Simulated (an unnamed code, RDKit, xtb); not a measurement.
**Isomers of C3H7NO3S, a sample narrowed down**

A sample of isomers of C3H7NO3S is drawn. Aim: find which of them has the lowest free energy at 298.15 K, then its properties. The sample is small against all isomers, and the most stable one of this formula need not be in it.

The funnel: GFN2-xTB relaxations, single points with a density functional, relaxations at PBE0-D3(BJ)/def2-SVP, harmonic vibrations (at GFN2-xTB), and a last energy at a higher level. All values are calculated.

## 1. Possible bonding patterns

Isomers were taken from a list of plausible structures; this is a sample, not all of them. That gives 4 candidates.

| label | SMILES | spin |
| --- | --- | --- |
| c094 | CO[S@](=O)CC(N)=O | singlet |
| c121 | CS(=O)(=O)CC(N)=O | singlet |
| c329 | N=CCCS(=O)(=O)O | singlet |
| c456 | NCC[S@](=O)OC=O | singlet |

Candidates are built by distance geometry, with a force field where one applies, in up to four conformers (letters a to d).

## 2. Cheap relaxation of all starts

All 13 starts are relaxed the same way. One of them, c094c (taken from a list of plausible isomers, embedded by distance geometry and MMFF94), in full:

File start.xyz:

```xyz
15
c094c
C      0.566982    -2.403177    -0.198490
C     -1.867951     0.011535     1.520979
C     -0.711598     1.009991     1.750508
N     -0.364874     1.802457     0.720439
O     -0.262668    -1.744668     0.774335
O     -1.146402    -0.186726    -1.046678
O     -0.165983     1.107227     2.805208
S     -1.581370    -1.088891     0.123330
H     -0.008751    -3.219503    -0.720283
H      1.326292    -2.974976     0.422681
H      1.003572    -1.766783    -0.889032
H     -2.763361     0.633764     1.322033
H     -2.025025    -0.538594     2.404471
H     -0.534574     1.490512    -0.207872
H      0.450023     2.331885     0.863550
```

The run is started by

```console
$ xtb start.xyz --gfn 2 --opt
```

Log (excerpt; [...] marks lines left out):

```text
* xtb version 6.7.1
[...]
          :  # basis functions                  45          :
[...]
          :  # electrons                        48          :
[...]
          :  Hamiltonian                  GFN2-xTB          :
[...]
          :  net charge                          0          :
          :  unpaired electrons                  0          :
[...]
   *** convergence criteria satisfied after 12 iterations ***
[...]
   *** GEOMETRY OPTIMIZATION CONVERGED AFTER 22 ITERATIONS ***
[...]
   *** convergence criteria satisfied after 3 iterations ***
[...]
         ::                     SUMMARY                     ::
         :::::::::::::::::::::::::::::::::::::::::::::::::::::
         :: total energy             -28.359110716973 Eh    ::
         :: gradient norm              0.000580907555 Eh/a0 ::
         :: HOMO-LUMO gap              4.465128200225 eV    ::
         ::.................................................::
         :: SCC energy               -28.591323296995 Eh    ::
         :: -> isotropic ES            0.091910955650 Eh    ::
         :: -> anisotropic ES         -0.000684110803 Eh    ::
         :: -> anisotropic XC          0.004119513545 Eh    ::
         :: -> dispersion             -0.011508418752 Eh    ::
         :: repulsion energy           0.232212580022 Eh    ::
         :: add. restraining           0.000000000000 Eh    ::
         :: total charge              -0.000000000000 e     ::
         :::::::::::::::::::::::::::::::::::::::::::::::::::::
[...]
        24        2.0000           -0.3975560             -10.8181 (HOMO)
        25                         -0.2334656              -6.3529 (LUMO)
[...]
     #   Z          covCN         q      C6AA      α(0)
     1   6          3.751     0.042    19.922     6.365
     2   6          3.798    -0.146    23.327     6.877
     3   6          2.766     0.298    21.937     7.670
     4   7          2.639    -0.281    27.247     7.752
     5   8          1.706    -0.375    20.357     6.092
     6   8          0.860    -0.523    24.298     6.609
     7   8          0.858    -0.422    22.126     6.307
     8  16          2.835     0.684   116.225    18.145
     9   1          0.924     0.040     2.452     2.449
    10   1          0.925     0.069     2.101     2.267
    11   1          0.924     0.051     2.314     2.379
    12   1          0.925     0.075     2.032     2.229
    13   1          0.925     0.079     1.988     2.205
    14   1          0.860     0.220     1.009     1.574
[...]
     #   Z sym  total        # sym  WBO       # sym  WBO       # sym  WBO
 ---------------------------------------------------------------------------
     1   6      3.937 --     9      0.981    11      0.978    10      0.975
                             5      0.974
     2   6      3.986 --    13      0.972     3      0.958    12      0.954
                             8      0.934
     3   6      3.957 --     7      1.702     4      1.270     2      0.958
     4   7      3.371 --     3      1.270    15      0.943    14      0.906
                             7      0.202
     5   8      2.165 --     8      1.061     1      0.974
     6   8      2.024 --     8      1.808
     7   8      2.032 --     3      1.702     4      0.202
     8  16      3.918 --     6      1.808     5      1.061     2      0.934
     9   1      0.998 --     1      0.981
    10   1      0.995 --     1      0.975
[...]
molecular dipole:
                 x           y           z       tot (Debye)
 q only:       -0.658      -0.729      -0.852
   full:       -0.404      -0.699      -0.916       3.104
molecular quadrupole (traceless):
[...]
          | TOTAL ENERGY              -28.359110716973 Eh   |
          | GRADIENT NORM               0.000580907555 Eh/α |
          | HOMO-LUMO GAP               4.465128200225 eV   |
           -------------------------------------------------
[...]
```

## 3. What the search left

13 of the 13 relaxations converged. 13 distinct structures remain:

| label | start | SMILES after | spin | energy (kcal/mol) |
| --- | --- | --- | --- | --- |
| c094c | drawn | CO[S@](=O)CC(N)=O | singlet | 0.0 |
| c094a | drawn | CO[S@](=O)CC(N)=O | singlet | 0.7 |
| c094b | drawn | CO[S@](=O)CC(N)=O | singlet | 2.4 |
| c121a | drawn | CS(=O)(=O)CC(N)=O | singlet | 9.7 |
| c121b | drawn | CS(=O)(=O)CC(N)=O | singlet | 11.0 |
| c456d | drawn | NCC[S@](=O)OC=O | singlet | 11.5 |
| c456b | drawn | NCC[S@](=O)OC=O | singlet | 12.0 |
| c456c | drawn | NCC[S@](=O)OC=O | singlet | 12.2 |
| c456a | drawn | NCC[S@](=O)OC=O | singlet | 13.3 |
| c329a | drawn | N=CCCS(=O)(=O)O | singlet | 15.0 |
| c329b | drawn | N=CCCS(=O)(=O)O | singlet | 19.6 |
| c329c | drawn | N=CCCS(=O)(=O)O | singlet | 19.9 |
| c329d | drawn | N=CCCS(=O)(=O)O | singlet | 20.1 |

## 4. Screening with a density functional

A choice of the minima (the low ones first, few conformers of a pattern, up to a cap) and the lowest that fell apart get a single point at r2SCAN-D4/def2-SVP on the tight-binding geometry, and one at HF/STO-3G for comparison. The lowest singlets are also tried as triplets at the same geometry (label ending in t). Within 30 kcal/mol but not screened, among others: c094b, c456c, c456a, c329c, c329d. The first, c094c:

File input.yaml:

```yaml
crystal:
  periodic: [false, false, false]
  atoms:
    - {symbol: C, position_ang: [0.576821, -2.384600, -0.163598]}
    - {symbol: C, position_ang: [-1.920454, 0.091657, 1.488380]}
    - {symbol: C, position_ang: [-0.685716, 0.920100, 1.813243]}
    - {symbol: N, position_ang: [-0.246573, 1.648767, 0.767604]}
    - {symbol: O, position_ang: [-0.228890, -1.624604, 0.703767]}
    - {symbol: O, position_ang: [-1.278258, -0.144618, -1.060139]}
    - {symbol: O, position_ang: [-0.196127, 0.946515, 2.917522]}
    - {symbol: S, position_ang: [-1.638831, -1.022596, 0.047060]}
    - {symbol: H, position_ang: [0.158812, -3.383918, -0.314793]}
    - {symbol: H, position_ang: [1.555450, -2.467020, 0.307569]}
    - {symbol: H, position_ang: [0.678656, -1.882801, -1.130412]}
    - {symbol: H, position_ang: [-2.753350, 0.738758, 1.215849]}
    - {symbol: H, position_ang: [-2.184112, -0.526984, 2.342336]}
    - {symbol: H, position_ang: [-0.540241, 1.400844, -0.169754]}
    - {symbol: H, position_ang: [0.617124, 2.154552, 0.880546]}
basis:
  gaussian: {orbitals: def2-SVP}
scf: {lower_state_search: "off"}
hamiltonian: {xc: r2scan, dispersion: d4}
total_charge: 0
```

The run is started by

```console
$ dft run input.yaml --threads 4 --pin off --max-ram 7830MiB --events-out events.jsonl --progress --plain --runs-dir runs
```

Log (excerpt; [...] marks lines left out):

```text
Warning: RAYON_NUM_THREADS=4 ignored (pool sized by the plan → 4); use --threads N
Functional definition: r2SCAN
  name "r2SCAN"
[...]
1686 factors; their error is unknown
[...]
mean field -21672.40984496 eV, -796.4463717152 hartree, gradient 4.7e-6 eV, S^2 0.000000; 0 other end points of the search recorded, 0 dependent functions left out
reference -21672.40985493 eV, -796.4463720818 hartree; 36, 36 occupied and 115, 115 virtual orbitals, 1686 factors
Total energy: -21672.51544870 eV, -796.4502525811 hartree
Checks for a lower state left out: stability, starts, cluster_reference, orbital_swaps, neighbouring_geometries, increment
```

It took 2.2 s on 4 threads of Arm Neoverse V1, shared host; peak memory 0.21 GiB.

Relative energies in kcal/mol, each column from its lowest structure that stays in one piece:

| label | SMILES | spin | GFN2-xTB | HF/STO-3G | r2SCAN-D4/def2-SVP |
| --- | --- | --- | --- | --- | --- |
| c094c | CO[S@](=O)CC(N)=O | singlet | 0.0 | 0.0 | 0.0 |
| c121a | CS(=O)(=O)CC(N)=O | singlet | 9.7 | 128.5 | 0.2 |
| c121b | CS(=O)(=O)CC(N)=O | singlet | 11.0 | 128.8 | 0.3 |
| c094a | CO[S@](=O)CC(N)=O | singlet | 0.7 | 0.8 | 1.8 |
| c456d | NCC[S@](=O)OC=O | singlet | 11.5 | 6.3 | 11.3 |
| c456b | NCC[S@](=O)OC=O | singlet | 12.0 | 12.8 | 16.5 |
| c329a | N=CCCS(=O)(=O)O | singlet | 15.0 | 157.3 | 20.0 |
| c329b | N=CCCS(=O)(=O)O | singlet | 19.6 | 161.1 | 30.8 |
| c094ct | CO[S@](=O)CC(N)=O | triplet | – | – | 101.6 |
| c121at | CS(=O)(=O)CC(N)=O | triplet | – | – | 111.2 |

## 5. Relaxing the best candidates

3 candidates are relaxed at PBE0-D3(BJ)/def2-SVP (chosen among the lowest in one piece, one conformer a pattern). The first, c094c:

input.yaml, as its differences from that of step 4:

```diff
@@ -20,4 +20,4 @@
   gaussian: {orbitals: def2-SVP}
+hamiltonian: {xc: {name: PBE0}, dispersion: d3bj}
 scf: {lower_state_search: "off"}
-hamiltonian: {xc: r2scan, dispersion: d4}
-total_charge: 0
+relax: {f_tol: 0.006}
```

The run is started by

```console
$ dft run input.yaml --threads 4 --pin off --max-ram 7830MiB --events-out events.jsonl --progress --plain --runs-dir runs
```

Log:

```text
Warning: RAYON_NUM_THREADS=4 ignored (pool sized by the plan → 4); use --threads N
The last accepted step is kept in runs//last_step.txt (removed where the run ends without a failure and the disk answers)
Functional definition: PBE0
  name "PBE0"
  parameter a = 0.25
  parameter kappa = 0.804
  parameter beta = 0.06672455060314922
  exchange = (1 - a)*pbe_x(kappa = kappa, mu = beta*pi^2/3) + a*exact_x
  correlation = pbe_c(beta = beta)
these checks for a lower state are left out or cut short: stability, starts, cluster_reference, orbital_swaps, neighbouring_geometries, increment
1638 factors; integrals over basis functions are off by at most 3.1e-4 eV
mean field evaluation 1: about -21650.3544 eV, gradient 8.1e1 eV
mean field evaluation 2: about -21630.4556 eV, gradient 1.3e2 eV
mean field evaluation 4: about -21662.8863 eV, gradient 8.9e0 eV
mean field evaluation 8: about -21663.1109 eV, gradient 2.6e-1 eV
mean field evaluation 16: about -21663.1110 eV, gradient 1.3e-4 eV
mean field -21663.11104852 eV, -796.1046472492 hartree, gradient 5.1e-6 eV, S^2 0.000000; 0 other end points of the search recorded, 0 dependent functions left out
the calculation of the forces begins
reference -21663.11107619 eV, -796.1046482657 hartree; 36, 36 occupied and 115, 115 virtual orbitals, 1638 factors
relax step   1: F+E_penalty+E_count = -21663.45395801 eV  Δ(F+E_penalty+E_count) = +0.000e0 eV  max|allowed force component| = 1.702e0 eV/Å  Δτ_max = 0.0000 Å  (18 SCF iters, accepted)
these checks for a lower state are left out or cut short: stability, starts, cluster_reference, orbital_swaps, neighbouring_geometries, increment
1638 factors; integrals over basis functions are off by at most 3.0e-4 eV
mean field -21663.17691844 eV, -796.1070679239 hartree, gradient 1.7e-6 eV, S^2 0.000000; 0 other end points of the search recorded, 0 dependent functions left out
the calculation of the forces begins
reference -21663.17694619 eV, -796.1070689437 hartree; 36, 36 occupied and 115, 115 virtual orbitals, 1638 factors
relax step   2: F+E_penalty+E_count = -21663.51789865 eV  Δ(F+E_penalty+E_count) = -6.394e-2 eV  max|allowed force component| = 9.784e-1 eV/Å  Δτ_max = 0.0659 Å  (22 SCF iters, accepted)
these checks for a lower state are left out or cut short: stability, starts, cluster_reference, orbital_swaps, neighbouring_geometries, increment
1638 factors; integrals over basis functions are off by at most 3.0e-4 eV
mean field evaluation 32: about -21663.1994 eV, gradient 1.3e-4 eV
mean field -21663.19936434 eV, -796.1078927955 hartree, gradient 1.8e-6 eV, S^2 0.000000; 0 other end points of the search recorded, 0 dependent functions left out
the calculation of the forces begins
reference -21663.19939202 eV, -796.1078938128 hartree; 36, 36 occupied and 115, 115 virtual orbitals, 1638 factors
relax step   3: F+E_penalty+E_count = -21663.53871126 eV  Δ(F+E_penalty+E_count) = -2.081e-2 eV  max|allowed force component| = 1.565e-1 eV/Å  Δτ_max = 0.0848 Å  (21 SCF iters, accepted)
[... from here on, the SCF cycles and remarks between the steps are left out ...]
relax step   4: F+E_penalty+E_count = -21663.53451480 eV  Δ(F+E_penalty+E_count) = +4.196e-3 eV  max|allowed force component| = 5.024e-1 eV/Å  Δτ_max = 0.0997 Å  (21 SCF iters, rejected (line search))
relax step   5: F+E_penalty+E_count = -21663.54622422 eV  Δ(F+E_penalty+E_count) = -7.513e-3 eV  max|allowed force component| = 8.615e-2 eV/Å  Δτ_max = 0.0487 Å  (21 SCF iters, accepted)
relax step   6: F+E_penalty+E_count = -21663.55009424 eV  Δ(F+E_penalty+E_count) = -3.870e-3 eV  max|allowed force component| = 7.015e-2 eV/Å  Δτ_max = 0.0741 Å  (21 SCF iters, accepted)
relax step   7: F+E_penalty+E_count = -21663.55150984 eV  Δ(F+E_penalty+E_count) = -1.416e-3 eV  max|allowed force component| = 7.174e-2 eV/Å  Δτ_max = 0.0491 Å  (21 SCF iters, accepted)
relax step   8: F+E_penalty+E_count = -21663.55226556 eV  Δ(F+E_penalty+E_count) = -7.557e-4 eV  max|allowed force component| = 3.413e-2 eV/Å  Δτ_max = 0.0339 Å  (22 SCF iters, accepted)
relax step   9: F+E_penalty+E_count = -21663.55257618 eV  Δ(F+E_penalty+E_count) = -3.106e-4 eV  max|allowed force component| = 1.445e-2 eV/Å  Δτ_max = 0.0194 Å  (23 SCF iters, accepted)
relax step  10: F+E_penalty+E_count = -21663.55264965 eV  Δ(F+E_penalty+E_count) = -7.347e-5 eV  max|allowed force component| = 8.148e-3 eV/Å  Δτ_max = 0.0133 Å  (15 SCF iters, accepted)
relax step  11: F+E_penalty+E_count = -21663.55268013 eV  Δ(F+E_penalty+E_count) = -3.048e-5 eV  max|allowed force component| = 9.610e-3 eV/Å  Δτ_max = 0.0079 Å  (15 SCF iters, accepted)
relax step  12: F+E_penalty+E_count = -21663.55268983 eV  Δ(F+E_penalty+E_count) = -9.707e-6 eV  max|allowed force component| = 7.261e-3 eV/Å  Δτ_max = 0.0038 Å  (13 SCF iters, accepted)
relax step  13: F+E_penalty+E_count = -21663.55269228 eV  Δ(F+E_penalty+E_count) = -2.446e-6 eV  max|allowed force component| = 7.720e-3 eV/Å  Δτ_max = 0.0048 Å  (14 SCF iters, accepted)
these checks for a lower state are left out or cut short: stability, starts, cluster_reference, orbital_swaps, neighbouring_geometries, increment
1638 factors; integrals over basis functions are off by at most 3.0e-4 eV
mean field -21663.21550169 eV, -796.1084858322 hartree, gradient 1.3e-6 eV, S^2 0.000000; 0 other end points of the search recorded, 0 dependent functions left out
the calculation of the forces begins
reference -21663.21552916 eV, -796.1084868417 hartree; 36, 36 occupied and 115, 115 virtual orbitals, 1638 factors
relax step  14: F+E_penalty+E_count = -21663.55269639 eV  Δ(F+E_penalty+E_count) = -4.115e-6 eV  max|allowed force component| = 1.964e-3 eV/Å  Δτ_max = 0.0009 Å  (14 SCF iters, accepted)
Total energy: -21663.55272386 eV, -796.1208785186 hartree
Atom 0 at     0.551319    -2.470170    -0.206150 Å, force    -0.000679     0.000179     0.001010 eV/Å
Atom 1 at    -1.840840     0.041281     1.499261 Å, force     0.001539     0.001858     0.001739 eV/Å
Atom 2 at    -0.731080     1.042447     1.833432 Å, force    -0.001035    -0.001039     0.001449 eV/Å
Atom 3 at    -0.248030     1.721916     0.773066 Å, force     0.001247     0.001680     0.000758 eV/Å
Atom 4 at    -0.117905    -1.566465     0.653810 Å, force     0.000263     0.000316    -0.000631 eV/Å
Atom 5 at    -1.275465    -0.073757    -1.095268 Å, force     0.000401    -0.000787     0.001001 eV/Å
Atom 6 at    -0.402107     1.216999     2.985594 Å, force    -0.000120    -0.000385    -0.001964 eV/Å
Atom 7 at    -1.562072    -0.998066     0.042092 Å, force    -0.000471    -0.000312    -0.001290 eV/Å
Atom 8 at    -0.047317    -3.380385    -0.385071 Å, force     0.000244     0.000334    -0.000266 eV/Å
Atom 9 at     1.482888    -2.747691     0.303248 Å, force    -0.000328     0.000048    -0.000170 eV/Å
Atom 10 at     0.793440    -1.996144    -1.170870 Å, force     0.000164    -0.000164    -0.000207 eV/Å
Atom 11 at    -2.783936     0.568564     1.283822 Å, force     0.000033    -0.000259    -0.000481 eV/Å
Atom 12 at    -1.983074    -0.625578     2.359489 Å, force     0.000153     0.000011    -0.000463 eV/Å
Atom 13 at    -0.456374     1.389854    -0.170761 Å, force    -0.000522    -0.001108    -0.000840 eV/Å
Atom 14 at     0.534864     2.341249     0.939486 Å, force    -0.000888    -0.000372     0.000355 eV/Å
Dipole moment:    -0.043181    -0.429760    -0.366421 e Å
Checks for a lower state left out: stability, starts, cluster_reference, orbital_swaps, neighbouring_geometries, increment
```

Wall time 35 s (4 threads of Arm Neoverse V1, shared host); peak memory 0.41 GiB.

Energy change by step (eV): 0.0000, -0.0639, -0.0848, -0.0806, -0.0923, -0.0961, -0.0976, -0.0983, -0.0986, -0.0987, -0.0987, -0.0987, -0.0987, -0.0987.

After the run. Bond lengths: C2–C3 1.532 Å, C3–N4 1.349 Å, C1–O5 1.416 Å, C3–O7 1.211 Å, C2–S8 1.811 Å, O5–S8 1.668 Å, O6–S8 1.493 Å, C1–H9 1.104 Å, C1–H10 1.097 Å, C1–H11 1.102 Å, C2–H12 1.102 Å, C2–H13 1.098 Å, N4–H14 1.022 Å, N4–H15 1.012 Å. Some angles: C2–C3–N4 114.7°, C2–C3–O7 119.9°, N4–C3–O7 125.3°, C3–C2–S8 116.0°, C1–O5–S8 113.8°, C2–S8–O5 91.9°, C2–S8–O6 106.7°, O5–S8–O6 108.9°, C3–C2–H12 110.5°, C3–C2–H13 108.7°.

## 6. The relaxed candidates

| label | spin | r2SCAN-D4/def2-SVP (kcal/mol) | PBE0-D3(BJ)/def2-SVP, relaxed (kcal/mol) | time |
| --- | --- | --- | --- | --- |
| c121a | singlet | 0.2 | 0.0 | 39 s |
| c094c | singlet | 0.0 | 1.1 | 35 s |
| c456d | singlet | 11.3 | 12.0 | 39 s |

c121a: Bond lengths: C2–C3 1.528 Å, C3–N4 1.349 Å, C3–O7 1.212 Å, C1–S8 1.781 Å, C2–S8 1.795 Å, O5–S8 1.470 Å, O6–S8 1.456 Å, C1–H9 1.097 Å, C1–H10 1.097 Å, C1–H11 1.098 Å, C2–H12 1.102 Å, C2–H13 1.097 Å, N4–H14 1.012 Å, N4–H15 1.018 Å. Some angles: C2–C3–N4 115.1°, C2–C3–O7 120.0°, N4–C3–O7 124.9°, C3–C2–S8 117.1°, C1–S8–C2 104.6°, C1–S8–O5 107.6°, C1–S8–O6 108.6°, C2–S8–O5 107.2°, C2–S8–O6 107.9°, O5–S8–O6 119.9°.

c094c: Bond lengths: C2–C3 1.532 Å, C3–N4 1.349 Å, C1–O5 1.416 Å, C3–O7 1.211 Å, C2–S8 1.811 Å, O5–S8 1.668 Å, O6–S8 1.493 Å, C1–H9 1.104 Å, C1–H10 1.097 Å, C1–H11 1.102 Å, C2–H12 1.102 Å, C2–H13 1.098 Å, N4–H14 1.022 Å, N4–H15 1.012 Å. Some angles: C2–C3–N4 114.7°, C2–C3–O7 119.9°, N4–C3–O7 125.3°, C3–C2–S8 116.0°, C1–O5–S8 113.8°, C2–S8–O5 91.9°, C2–S8–O6 106.7°, O5–S8–O6 108.9°, C3–C2–H12 110.5°, C3–C2–H13 108.7°.

c456d: Bond lengths: C1–C2 1.519 Å, C1–N4 1.446 Å, C3–O6 1.330 Å, C3–O7 1.199 Å, C2–S8 1.815 Å, O5–S8 1.476 Å, O6–S8 1.773 Å, N4–H9 1.019 Å, N4–H10 1.017 Å, C1–H11 1.111 Å, C1–H12 1.103 Å, C2–H13 1.101 Å, C2–H14 1.103 Å, C3–H15 1.112 Å. Some angles: C1–C2–S8 113.6°, C2–C1–N4 110.7°, C3–O6–S8 116.4°, O6–C3–O7 125.4°, C2–S8–O5 107.1°, C2–S8–O6 95.3°, O5–S8–O6 102.7°, C1–C2–H13 114.4°, C1–C2–H14 110.1°, S8–C2–H13 104.9°.

[end of part 1 of 2]
